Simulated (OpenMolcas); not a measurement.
# A workflow on [WSF5]2− (SMILES [F][W-2]([F])([F])([F])([F])=[S])

We compute a series of 11 runs (ROHF/ANO-R0, CASSCF(7,8)/ANO-R1, CASPT2[IPEA 0](7,8)/ANO-R1, SC-NEVPT2(7,8)/ANO-R1, MC-PDFT[trevPBE](7,8)/ANO-R1, CASPT2(7,8)/ANO-R1) of F5SW. 

The results are computed with OpenMolcas 26.06.

### 1 Starting point

[WSF5]2− has 7 atoms, charge -2, and is taken as a doublet. SMILES: `[F][W-2]([F])([F])([F])([F])=[S]`. The shape comes from GFN2-xTB, which is rough for such elements, and wasn't checked as a minimum.

Bond lengths: W1–S2 2.241 Å, W1–F3 2.119 Å, W1–F4 2.099 Å, W1–F5 2.099 Å, W1–F6 2.100 Å, W1–F7 2.100 Å. Some angles: S2–W1–F3 179.9°, S2–W1–F4 98.6°, S2–W1–F5 98.8°, S2–W1–F6 98.7°, S2–W1–F7 98.7°, F3–W1–F4 81.3°, F3–W1–F5 81.3°, F3–W1–F6 81.3°, F3–W1–F7 81.3°, F4–W1–F5 162.5°.

### 2 A single-point energy at ROHF/ANO-R0 (sfX2C) (run 1)

Input file step1.input:

```
* F5SW Hartree-Fock
&GATEWAY
Coord
7
bohr
W     -0.00313695    -0.00149288     0.31093554
S     -0.02893171    -0.02148619     4.54535825
F      0.02700419     0.01689415    -3.69360199
F      3.92239113     0.01177299    -0.26087669
F     -3.91949985    -0.00910848    -0.32148021
F     -0.01012893     3.92446983    -0.27198828
F      0.01230212    -3.92103053    -0.30834661
Basis=ANO-R0
Group=NoSym
&SEWARD
&SCF
UHF
Charge=-2
Spin=2
PrOrbitals=1
&RASSCF
FileOrb=$Project.UnaOrb
Spin=2
Nactel=1 0 0
Inactive=68
Ras2=1
OutOrbitals=Canonical
OrbListing=NoCore
```

The run is started by

```sh
$ export MOLCAS_MEM=1860
$ pymolcas step1.input > step1.log
```

The log of the run:

```text
--- Start Module: gateway ---
[...]
--- Stop Module: gateway /rc=_RC_ALL_IS_WELL_ ---
[...]
      Basis functions           74
[...]
--- Start Module: scf ---
[...]
       Convergence after  36 Iterations
[...]
::    Total SCF energy                             -17033.8598329878
[...]
      Total spin, S                                     0.5541599023
[...]
--- Stop Module: scf /rc=_RC_ALL_IS_WELL_ ---
[...]
--- Start Module: rasscf ---
[...]
      Number of active orbitals                  1
[...]
      Spin quantum number                      0.5
[...]
      Active orbitals                            1
[...]
      Number of CSFs                             1
[...]
      Number of root(s) required                 1
[...]
      Convergence after 12 iterations
[...]
      printout of CI-coefficients larger than  0.05 for root  1
      energy=  -17033.857577
      conf/sym  1     Coeff  Weight
             1  u   1.00000 1.00000
      Natural orbitals and occupation numbers for root  1
      sym 1:   1.000000
      ************************************************************************************************************************
      *                                                    Final results                                                     *
[...]
::    RASSCF root number  1 Total energy: -17033.85757746
[...]
      Total electronic charge=  137.000000
      Total            charge=   -2.000000
[...]
      Dipole Moment (debye):
      Origin of the operator (angstrom)=   -0.0015   -0.0009    0.1877
                   X=  1.6660E-03               Y=  4.5148E-03               Z= -1.2719E+00           Total=  1.2719E+00
      Center of Charge (angstrom)
[...]
--- Stop Module: rasscf /rc=_RC_ALL_IS_WELL_ ---
[...]
```

Wall time 27 s (1 thread of Arm Neoverse V2, shared host); peak memory 0.47 GiB.

### 3 The excited states at CASSCF(7,8)/ANO-R1 (sfX2C, RICD fitting, 10 states averaged) (run 2)

Input file step2.inp:

```
* F5SW CASSCF

&GATEWAY
 COORD
 7
 bohr
 W     -0.00313695    -0.00149288     0.31093554
 S     -0.02893171    -0.02148619     4.54535825
 F      0.02700419     0.01689415    -3.69360199
 F      3.92239113     0.01177299    -0.26087669
 F     -3.91949985    -0.00910848    -0.32148021
 F     -0.01012893     3.92446983    -0.27198828
 F      0.01230212    -3.92103053    -0.30834661
 BASIS = ANO-R0
 GROUP = NoSym

&SEWARD

&RASSCF
 FILEORB = $CurrDir/step1.RasOrb
 ALTER = 3
 1 52 66
 1 54 67
 1 55 68
 SPIN = 2
 NACTEL = 7 0 0
 INACTIVE = 65
 RAS2 = 8
 CIROOT = 10 10 1
 ORBLISTING = Nothing
>>> COPY $Project.RunFile RUNFIL1
>>> COPY $Project.RasOrb INPORB

&GATEWAY
 COORD
 7
 bohr
 W     -0.00313695    -0.00149288     0.31093554
 S     -0.02893171    -0.02148619     4.54535825
 F      0.02700419     0.01689415    -3.69360199
 F      3.92239113     0.01177299    -0.26087669
 F     -3.91949985    -0.00910848    -0.32148021
 F     -0.01012893     3.92446983    -0.27198828
 F      0.01230212    -3.92103053    -0.30834661
 BASIS = ANO-R1
 GROUP = NoSym
 RICD

&SEWARD
>>> COPY $Project.RunFile RUNFIL2

&EXPBAS

&RASSCF
 FILEORB = $Project.ExpOrb
 SPIN = 2
 NACTEL = 7 0 0
 INACTIVE = 65
 RAS2 = 8
 CIROOT = 10 10 1
 ORBLISTING = NoCore
 ORBAPPEAR = Compact
```

The run is started by

```sh
$ export MOLCAS_MEM=1860
$ pymolcas step2.inp > step2.log
```

The log of the run:

```text
--- Start Module: gateway ---
[...]
      Basis functions           74
[...]
      Number of active orbitals                  8
[...]
      Spin quantum number                      0.5
[...]
      Active orbitals                            8
[...]
      Number of CSFs                          2352
[...]
      Number of root(s) required                10
[...]
      Convergence after114 iterations
[...]
      Natural orbitals and occupation numbers for root  1
      sym 1:   1.950089   1.905488   1.862151   0.999420   0.001967   0.175991   0.001330   0.103563
      Natural orbitals and occupation numbers for root  2
      sym 1:   1.966123   1.916916   1.820263   0.004728   0.997813   0.198493   0.001928   0.093736
      Natural orbitals and occupation numbers for root  3
      sym 1:   1.897442   1.803785   1.011116   0.999514   0.999119   0.176708   0.000787   0.111531
[...]
      Natural orbitals and occupation numbers for root  7
      sym 1:   1.909151   1.830178   1.016510   0.998156   0.996377   0.143088   0.003015   0.103526
      Natural orbitals and occupation numbers for root  8
      sym 1:   1.918456   1.090239   1.727205   0.994100   0.988844   0.163019   0.003433   0.114703
      Natural orbitals and occupation numbers for root  9
      sym 1:   1.946472   1.924741   1.023930   0.021494   0.994753   0.992012   0.003417   0.093181
[...]
::    RASSCF root number  1 Total energy: -17033.91822727
::    RASSCF root number  2 Total energy: -17033.89034083
[...]
::    RASSCF root number  7 Total energy: -17033.81914776
::    RASSCF root number  8 Total energy: -17033.80212315
::    RASSCF root number  9 Total energy: -17033.80205237
::    RASSCF root number 10 Total energy: -17033.80074932
[...]
      Basis functions          144
[...]
      Total electronic charge=  137.000000
      Total            charge=   -2.000000
[...]
```

It took 5.1 min on 1 thread of Arm Neoverse V2, shared host; peak memory 0.52 GiB.

The roots found:

```tsv
excited state	energy (eV)
1	0.922
2	1.028
3	2.778
4	2.861
5	2.987
6	3.350
7	3.352
8	3.385
9	3.816
```

Runs 3 to 10 aren't shown in full; the table further down has their settings and results.

### 4 The excited states at CASPT2(7,8)/ANO-R1 (sfX2C, RICD fitting, ipea shift 0.25 Eh, pt2 variant XMS, 10 states averaged) (run 11)

Input file step11.input:

```
&gateway
coord
7
bohr
W     -0.00313695    -0.00149288     0.31093554
S     -0.02893171    -0.02148619     4.54535825
F      0.02700419     0.01689415    -3.69360199
F      3.92239113     0.01177299    -0.26087669
F     -3.91949985    -0.00910848    -0.32148021
F     -0.01012893     3.92446983    -0.27198828
F      0.01230212    -3.92103053    -0.30834661
basis = ANO-R1
group = NoSym
ricd
&seward
&rasscf
fileorb = $CurrDir/step2.RasOrb
spin = 2
nactel = 7 0 0
inactive = 65
ras2 = 8
ciroot = 10 10 1
orblisting = NoCore
orbappear = Compact
prwf = 0.1
&caspt2
xmultistate = all
ipea = 0.25
imaginary = 0.2
```

The run is started by

```sh
$ export MOLCAS_MEM=1860
$ pymolcas step11.input > step11.log
```

The log of the run:

```text
[...]
      Basis functions          144
[...]
      Number of active orbitals                  8
[...]
      Spin quantum number                      0.5
[...]
      Active orbitals                            8
[...]
      Number of CSFs                          2352
[...]
      Number of root(s) required                10
[...]
      Convergence after  6 iterations
[...]
      Natural orbitals and occupation numbers for root  1
      sym 1:   1.979841   1.880236   1.888283   0.999777   0.105637   0.119170   0.007052   0.020003
      Natural orbitals and occupation numbers for root  2
      sym 1:   1.980084   1.801746   1.948528   0.006856   1.032349   0.199652   0.010889   0.019897
      Natural orbitals and occupation numbers for root  3
      sym 1:   1.980079   1.946244   1.812335   0.010426   0.187365   1.039449   0.004197   0.019904
[...]
      Natural orbitals and occupation numbers for root  7
      sym 1:   1.980492   1.440511   1.569695   1.015779   0.406274   0.560810   0.007053   0.019387
      Natural orbitals and occupation numbers for root  8
      sym 1:   1.980598   1.329341   1.691789   0.102052   1.175257   0.693065   0.008623   0.019275
      Natural orbitals and occupation numbers for root  9
      sym 1:   1.980588   1.533143   1.486066   0.146289   0.567610   1.260383   0.006632   0.019289
      Natural orbitals and occupation numbers for root 10
      sym 1:   1.980514   1.098211   1.889110   0.999673   0.901303   0.100666   0.011237   0.019288
[...]
::    RASSCF root number  1 Total energy: -17035.13743666
::    RASSCF root number  2 Total energy: -17035.10355529
[...]
::    XMS-CASPT2 Root  7     Total energy: -17036.24407265
::    XMS-CASPT2 Root  8     Total energy: -17036.24381114
::    XMS-CASPT2 Root  9     Total energy: -17036.24328077
::    XMS-CASPT2 Root 10     Total energy: -17036.22378328
[...]
```

It took 2.7 min on 1 thread of Arm Neoverse V2, shared host; peak memory 0.52 GiB.

The roots found:

```tsv
excited state	energy (eV)
1	0.719
2	0.735
3	3.254
4	3.335
5	3.408
6	3.731
7	3.739
8	3.753
9	4.284
```

### 5 All runs side by side

```tsv
run	level	integral approximation	task	partner	energy (Eh)	wall time
1	ROHF/ANO-R0 (sfX2C)	none	energy	base	-17033.857577	27 s
2	CASSCF(7,8)/ANO-R1 (sfX2C, RICD fitting, 10 states averaged)	RICD	excited	base	-17035.137437	5.1 min
3	CASSCF(7,8)/ANO-R1 (sfX2C, RICD fitting, multiplet size 2, 10 states averaged)	RICD	magnetism	base	-17035.137437	50 s
4	CASPT2[IPEA 0](7,8)/ANO-R1 (sfX2C, RICD fitting, ipea shift 0 Eh, multiplet size 2, pt2 variant XMS, 10 states averaged)	RICD	magnetism	base	-17036.388451	2.8 min
5	SC-NEVPT2(7,8)/ANO-R1 (sfX2C, RICD fitting, pt2 variant QD-SC-NEVPT2, 10 states averaged)	RICD	excited	base	-17036.365437	2.3 min
6	MC-PDFT[trevPBE](7,8)/ANO-R1 (sfX2C, RICD fitting, 10 states averaged)	RICD	excited	base	-17043.241931	74 s
7	CASPT2[IPEA 0](7,8)/ANO-R1 (sfX2C, RICD fitting, ipea shift 0 Eh, pt2 variant SS)	RICD	energy	other spin	-17036.279005	2.4 min
8	SC-NEVPT2(7,8)/ANO-R1 (sfX2C, RICD fitting, pt2 variant SC-NEVPT2)	RICD	energy	other spin	-17036.258964	2.3 min
9	CASPT2[IPEA 0](7,8)/ANO-R1 (sfX2C, RICD fitting, ipea shift 0 Eh, pt2 variant SS)	RICD	energy	base	-17036.386406	83 s
10	SC-NEVPT2(7,8)/ANO-R1 (sfX2C, RICD fitting, pt2 variant SC-NEVPT2)	RICD	energy	base	-17036.373632	78 s
11	CASPT2(7,8)/ANO-R1 (sfX2C, RICD fitting, ipea shift 0.25 Eh, pt2 variant XMS, 10 states averaged)	RICD	excited	base	-17036.381199	2.7 min
```

### 6 Results

| quantity | value |
| --- | --- |
| run 11, CASPT2(7,8)/ANO-R1: energy of the lowest of 10 roots | -17036.38120 Eh |
| run 11, CASPT2(7,8)/ANO-R1: lowest excitation energy within this active space | 0.72 eV |

In run 1 the basis is minimal, so the values are rough. All runs together took 23 min, the longest 5.1 min.

A small anion of this charge may not be bound in the gas phase; the finite basis can hold electrons that would leave.
